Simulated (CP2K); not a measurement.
# BI3 (boron triiodide): PBE/DZVP-MOLOPT-SR-GTH (core potential), part 2 of 2

CP2K 2026.2.

## 3. The doublet cation at the same level

File molecule.xyz:

```xyz
4

I     -1.308500    -0.295200     1.615600
B      0.013900    -0.015100    -0.005100
I      1.876800    -1.006300    -0.030300
I     -0.526500     1.256300    -1.600500
```

File run.inp:

```
&GLOBAL
  PROJECT run
  RUN_TYPE ENERGY
  PRINT_LEVEL MEDIUM
&END GLOBAL

&FORCE_EVAL
  METHOD Quickstep
  &DFT
    BASIS_SET_FILE_NAME BASIS_MOLOPT
    POTENTIAL_FILE_NAME GTH_POTENTIALS
    CHARGE 1
    MULTIPLICITY 2
    UKS T
    &QS
      METHOD GPW
      EPS_DEFAULT 1.0E-10
    &END QS
    # real-space grids
    &MGRID
      CUTOFF 400
      REL_CUTOFF 50
      NGRIDS 4
    &END MGRID
    &POISSON
      PERIODIC NONE
      POISSON_SOLVER MULTIPOLE
    &END POISSON
    # self-consistent field
    &SCF
      SCF_GUESS ATOMIC
      EPS_SCF 1.0E-06
      MAX_SCF 30
      &OT
        MINIMIZER DIIS
        PRECONDITIONER FULL_ALL
      &END OT
      &OUTER_SCF
        EPS_SCF 1.0E-06
        MAX_SCF 5
      &END OUTER_SCF
    &END SCF
    # exchange and correlation
    &XC
      &XC_FUNCTIONAL PBE
      &END XC_FUNCTIONAL
    &END XC
    # extra output
    &PRINT
      &MOMENTS
        PERIODIC F
        REFERENCE COM
        MAX_MOMENT 1
      &END MOMENTS
      &MO_CUBES
        NLUMO 1
        NHOMO -1
        WRITE_CUBE F
      &END MO_CUBES
      &HIRSHFELD OFF
      &END HIRSHFELD
    &END PRINT
  &END DFT
  # structure
  &SUBSYS
    &CELL
      ABC 10.2 9.3 10.2
      PERIODIC NONE
    &END CELL
    &TOPOLOGY
      COORD_FILE_NAME molecule.xyz
      COORD_FILE_FORMAT XYZ
      &CENTER_COORDINATES
      &END CENTER_COORDINATES
    &END TOPOLOGY
    &KIND I
      BASIS_SET DZVP-MOLOPT-SR-GTH-q7
      POTENTIAL GTH-PBE-q7
    &END KIND
    &KIND B
      BASIS_SET DZVP-MOLOPT-SR-GTH-q3
      POTENTIAL GTH-PBE-q3
    &END KIND
  &END SUBSYS
&END FORCE_EVAL
```

On the command line:

```console
$ OMP_NUM_THREADS=1 cp2k.psmp run.inp > run.out
```

The program printed:

```text
CP2K| version string:                                       CP2K version 2026.2
 CP2K| Input file name                                                   run.inp

 GLOBAL| Basis set file name                                        BASIS_MOLOPT
 GLOBAL| Potential file name                                      GTH_POTENTIALS
 GLOBAL| Coordinate file name                                       molecule.xyz
 GLOBAL| Method name                                                        CP2K
 GLOBAL| Project name                                                        run
 GLOBAL| Run type                                                         ENERGY
 GLOBAL| FFT library                                                       FFTW3
 GLOBAL| Diagonalization library                                       ScaLAPACK
 GLOBAL| Global print level                                               MEDIUM
 GLOBAL| Total number of message passing processes                             1
 GLOBAL| Number of threads for this process                                    1
 GLOBAL| CPU model name                                                  UNKNOWN

 CELL| Volume [angstrom^3]:                                           967.572000
 CELL| Vector a [angstrom]:      10.200     0.000     0.000   |a| =    10.200000
 CELL| Vector b [angstrom]:       0.000     9.300     0.000   |b| =     9.300000
 CELL| Vector c [angstrom]:       0.000     0.000    10.200   |c| =    10.200000
 CELL| Angle (b,c), alpha [degree]:                                    90.000000
 CELL| Angle (a,c), beta  [degree]:                                    90.000000
 CELL| Angle (a,b), gamma [degree]:                                    90.000000
 CELL| Numerically orthorhombic:                                             YES
 CELL| Periodicity                                                          NONE

 GENERATE|  Preliminary Number of Bonds generated:                             0
 GENERATE|  Achieved consistency in connectivity generation.

 PW_GRID| Information for grid number                                          1
 PW_GRID| Cutoff [a.u.]                                                     30.6
 PW_GRID| spherical cutoff:                                                   NO
 PW_GRID|   Bounds   1              0      49                Points:          50
 PW_GRID|   Bounds   2              0      49                Points:          50
 PW_GRID|   Bounds   3              0      49                Points:          50
 PW_GRID| Volume element (a.u.^3)  0.5224E-01     Volume (a.u.^3)      6529.4996
 PW_GRID| Grid span                                                    HALFSPACE

 DFT| Spin unrestricted (spin-polarized) Kohn-Sham calculation               UKS
 DFT| Multiplicity                                                             2
 DFT| Number of spin states                                                    2
 DFT| Charge                                                                   1
 DFT| Self-interaction correction (SIC)                                       NO
 DFT| Cutoffs: density                                              1.000000E-10
 DFT|          gradient                                             1.000000E-10
 DFT|          tau                                                  1.000000E-10
 DFT|          cutoff_smoothing_range                               0.000000E+00
 DFT| XC density smoothing                                                  NONE
 DFT| XC derivatives                                                          PW

 FUNCTIONAL| PBE:

 QS| Method:                                                                 GPW
 QS| Density plane wave grid type                        NON-SPHERICAL FULLSPACE
 QS| Number of grid levels:                                                    4
 QS| Density cutoff [a.u.]:                                                200.0
 QS| Multi grid cutoff [a.u.]: 1) grid level                               200.0
 QS|                           2) grid level                                66.7
 QS|                           3) grid level                                22.2
 QS|                           4) grid level                                 7.4
 QS| Grid level progression factor:                                          3.0
 QS| Relative density cutoff [a.u.]:                                        25.0
 QS| Interaction thresholds: eps_pgf_orb:                                1.0E-05
 QS|                         eps_filter_matrix:                          0.0E+00
 QS|                         eps_core_charge:                            1.0E-12
 QS|                         eps_rho_gspace:                             1.0E-10
 QS|                         eps_rho_rspace:                             1.0E-10
 QS|                         eps_gvg_rspace:                             1.0E-05
 QS|                         eps_ppl:                                    1.0E-02
 QS|                         eps_ppnl:                                   1.0E-07

 ATOMIC KIND INFORMATION

  1. Atomic kind: I                                     Number of atoms:       3

     Orbital Basis Set                                     DZVP-MOLOPT-SR-GTH-q7

       Number of orbital shell sets:                                           1
       Number of orbital shells:                                               5
       Number of primitive Cartesian functions:                                5
[... 135 lines left out ...]
  Step     Update method      Time    Convergence         Total energy    Change
[... 1 line left out ...]
  Decoupling Energy:                                               0.1085270098
[... 1 line left out ...]
  Decoupling Energy:                                               0.0960216169
[... 1 line left out ...]
  Decoupling Energy:                                               0.1022659275
[... 1 line left out ...]
  Decoupling Energy:                                               0.0983603649
[... 1 line left out ...]
  Decoupling Energy:                                               0.1012309448
[... 1 line left out ...]
  Decoupling Energy:                                               0.1000838025
[... 1 line left out ...]
  Decoupling Energy:                                               0.0999569537
[... 1 line left out ...]
  Decoupling Energy:                                               0.0996413951
[... 1 line left out ...]
  Decoupling Energy:                                               0.0997753195
[... 1 line left out ...]
  Decoupling Energy:                                               0.0996509051
[... 1 line left out ...]
  Decoupling Energy:                                               0.0997027233
[... 1 line left out ...]
  Decoupling Energy:                                               0.0996592790
[... 1 line left out ...]
  Decoupling Energy:                                               0.0996668585
[... 1 line left out ...]
  Decoupling Energy:                                               0.0996382605
[... 1 line left out ...]
  Decoupling Energy:                                               0.0996044147
[... 1 line left out ...]
  Decoupling Energy:                                               0.0995780137
[... 1 line left out ...]
  Decoupling Energy:                                               0.0995364874
[... 1 line left out ...]
  Decoupling Energy:                                               0.0995832740
[... 1 line left out ...]
  Decoupling Energy:                                               0.0995394411
[... 1 line left out ...]
  Decoupling Energy:                                               0.0995644623
[... 1 line left out ...]
  Decoupling Energy:                                               0.0995497328
[... 1 line left out ...]
  Decoupling Energy:                                               0.0994947056
[... 1 line left out ...]
  Decoupling Energy:                                               0.0995426671
[... 1 line left out ...]
  Decoupling Energy:                                               0.0995253593
[... 1 line left out ...]
  Decoupling Energy:                                               0.0995346929
[... 1 line left out ...]
  Decoupling Energy:                                               0.0995300854
[... 1 line left out ...]
  Decoupling Energy:                                               0.0995310319
[... 1 line left out ...]
  Decoupling Energy:                                               0.0995310571
[... 1 line left out ...]
  Decoupling Energy:                                               0.0995257988
[... 1 line left out ...]
  Decoupling Energy:                                               0.0995317937
[... 11 lines left out ...]
  Core Hamiltonian energy:                                     16.42704545887286
  Hartree energy:                                              34.23890077690657
  Exchange-correlation energy:                                 -7.47679716013639
[... 1 line left out ...]
  Total energy:                                               -36.92017256179163
[... 1 line left out ...]
  outer SCF iter =    1 RMS gradient =   0.60E-04 energy =        -36.9201725618
[... 12 lines left out ...]
  Step     Update method      Time    Convergence         Total energy    Change
[... 1 line left out ...]
  Decoupling Energy:                                               0.0995287821
[... 1 line left out ...]
  Decoupling Energy:                                               0.0995292325
[... 1 line left out ...]
  Decoupling Energy:                                               0.0995291515
[... 1 line left out ...]
  Decoupling Energy:                                               0.0995292788
[... 1 line left out ...]
  Decoupling Energy:                                               0.0995292641
     5 OT DIIS     0.15E+00    3.3     0.00000898       -36.9201763653 -1.49E-07
  Decoupling Energy:                                               0.0995292640
     6 OT DIIS     0.15E+00    3.3     0.00000515       -36.9201764128 -4.75E-08
  Decoupling Energy:                                               0.0995292504
     7 OT DIIS     0.15E+00    3.3     0.00000286       -36.9201764313 -1.85E-08
  Decoupling Energy:                                               0.0995292796
     8 OT DIIS     0.15E+00    3.3     0.00000131       -36.9201764370 -5.65E-09
  Decoupling Energy:                                               0.0995292591
     9 OT DIIS     0.15E+00    3.3     0.00000068       -36.9201764379 -9.23E-10

  *** SCF run converged in     9 steps ***

  Electronic density on regular grids:        -23.0000000000        0.0000000000
  Core density on regular grids:               23.9999999948       -0.0000000052
  Total charge density on r-space grids:        0.9999999948
  Total charge density g-space grids:           0.9999999948

  Overlap energy of the core charge distribution:               0.00000018690338
  Self energy of the core charge distribution:                -80.10932182433804
  Core Hamiltonian energy:                                     16.42710347990201
  Hartree energy:                                              34.23884944786276
  Exchange-correlation energy:                                 -7.47680772823361

  Total energy:                                               -36.92017643790350

  outer SCF iter =    2 RMS gradient =   0.68E-06 energy =        -36.9201764379
  outer SCF loop converged in   2 iterations or   39 steps

  Integrated spin density:                                          1.0000000000
  Integrated absolute spin density:                                 1.0758543788
  Ideal and single determinant S**2 :                    0.750000       0.751448

 !-----------------------------------------------------------------------------!
                     Mulliken Population Analysis

 #  Atom  Element  Kind  Atomic population (alpha,beta) Net charge  Spin moment
       1     I        1         3.489818     3.138531     0.371651     0.351287
       2     B        2         1.530368     1.591716    -0.122085    -0.061348
       3     I        1         3.489862     3.134013     0.376125     0.355849
       4     I        1         3.489952     3.135740     0.374308     0.354212
 # Total charge and spin       12.000000    11.000000     1.000000     1.000000

 !-----------------------------------------------------------------------------!

 ELECTRIC/MAGNETIC MOMENTS
  Reference Point [Bohr]              9.12696604      8.52253714      9.61375949
  Charges
    Electronic=    -23.00000000    Core=    24.00000000    Total=     1.00000000
  Dipoles are based on the traditional operator.
  Dipole moment [Debye]
    X=  0.4211840E-01 Y=  0.2440360E-02 Z= -0.1633676E-01  Total=      0.0452416

  Eigenvalues of the occupied subspace spin            1
 ---------------------------------------------
      -0.88043837     -0.84190939     -0.84180827     -0.62111636
      -0.53305740     -0.53302943     -0.48310706     -0.44920888
      -0.44916882     -0.43335342     -0.43329327     -0.42627583
 Fermi Energy [eV] :  -11.599555

  Eigenvalues of the occupied subspace spin            2
 ---------------------------------------------
      -0.87361775     -0.83292790     -0.83289873     -0.61782217
      -0.52835679     -0.52831627     -0.48093892     -0.43379249
      -0.43369746     -0.42904804     -0.42899365
 Fermi Energy [eV] :  -11.673511

  Using OT eigensolver for additional unoccupied orbitals spin            1
  Lowest Eigenvalues of the unoccupied subspace spin            1
 -----------------------------------------------------
 OT| Eigensolver reached convergence in 73 iterations
      -0.29266862

  Using OT eigensolver for additional unoccupied orbitals spin            2
  Lowest Eigenvalues of the unoccupied subspace spin            2
 -----------------------------------------------------
 OT| Eigensolver reached convergence in 67 iterations
      -0.40674098

 HOMO - LUMO gap [eV] :    3.635637
 HOMO - LUMO gap [eV] :    0.605526

 ENERGY| Total FORCE_EVAL ( QS ) energy [hartree]            -36.920176437903500

 MEMORY| Estimated peak process memory [MiB]                                1009

 -------------------------------------------------------------------------------
 ----                             MULTIGRID INFO                            ----
 -------------------------------------------------------------------------------
 count for grid        1:           1742          cutoff [a.u.]          200.00
 count for grid        2:           4068          cutoff [a.u.]           66.67
 count for grid        3:           2014          cutoff [a.u.]           22.22
 count for grid        4:            682          cutoff [a.u.]            7.41
 total gridlevel count  :           8506

 -------------------------------------------------------------------------------
 -                                                                             -
 -                                T I M I N G                                  -
 -                                                                             -
 -------------------------------------------------------------------------------
 SUBROUTINE                       CALLS  ASD         SELF TIME        TOTAL TIME
                                MAXIMUM       AVERAGE  MAXIMUM  AVERAGE  MAXIMUM
 CP2K                                 1  1.0    0.184    0.184  129.893  129.893
 qs_energies                          1  2.0    0.000    0.000  129.144  129.144
 scf_env_do_scf                       1  3.0    0.000    0.000  127.633  127.633
 scf_env_do_scf_inner_loop           39  4.0    0.003    0.003  121.892  121.892
 qs_ks_update_qs_env                 41  5.0    0.000    0.000  108.164  108.164
 rebuild_ks_matrix                   39  6.0    0.000    0.000  108.161  108.161
 qs_ks_build_kohn_sham_matrix        39  7.0    0.005    0.005  108.160  108.160
 qs_vxc_create                       39  8.0    0.001    0.001   89.385   89.385
 xc_vxc_pw_create                    39  9.0    1.147    1.147   89.384   89.384
 fft_wrap_pw1pw2                   1298 10.4    0.024    0.024   78.273   78.273
 fft_wrap_pw1pw2_200                824 11.9    0.266    0.266   75.157   75.157
 xc_rho_set_and_dset_create          39 10.0    1.959    1.959   53.596   53.596
 fft3d_s                           1299 12.4   49.204   49.204   49.220   49.220
 xc_pw_derive                       468 11.0    0.005    0.005   47.967   47.967
 xc_pw_divergence                    78 10.0    0.003    0.003   33.906   33.906
 -------------------------------------------------------------------------------

 -------------------------------------------------------------------------------
```

Wall time 2.2 min (1 thread of Arm Neoverse N1, shared host); peak memory 0.98 GiB.

## 4. Summary of results

The summary covers parts 1 to 2.

Level: PBE/DZVP-MOLOPT-SR-GTH (core potential).

| quantity | value |
| --- | --- |
| singlet BI3: total energy | -37.23344 Eh |
| singlet BI3: dipole moment | 0.04 D |
| singlet BI3: HOMO energy | -5.99 eV |
| singlet BI3: LUMO energy | -3.01 eV |
| singlet BI3: HOMO–LUMO gap | 2.98 eV |
| doublet cation: total energy | -36.92018 Eh |
| doublet cation: HOMO energy (highest over α and β) | -11.60 eV |
| doublet cation: LUMO energy (lowest over α and β) | -11.07 eV |
| doublet cation: ⟨S²⟩ | 0.751 |
| vertical ionisation energy (to the doublet cation) | 8.524 eV |

In words: The vertical ionisation energy comes to 8.52 eV (822 kJ/mol). −ε(HOMO) before ionisation, 5.99 eV, is 2.54 eV below this ionisation energy.
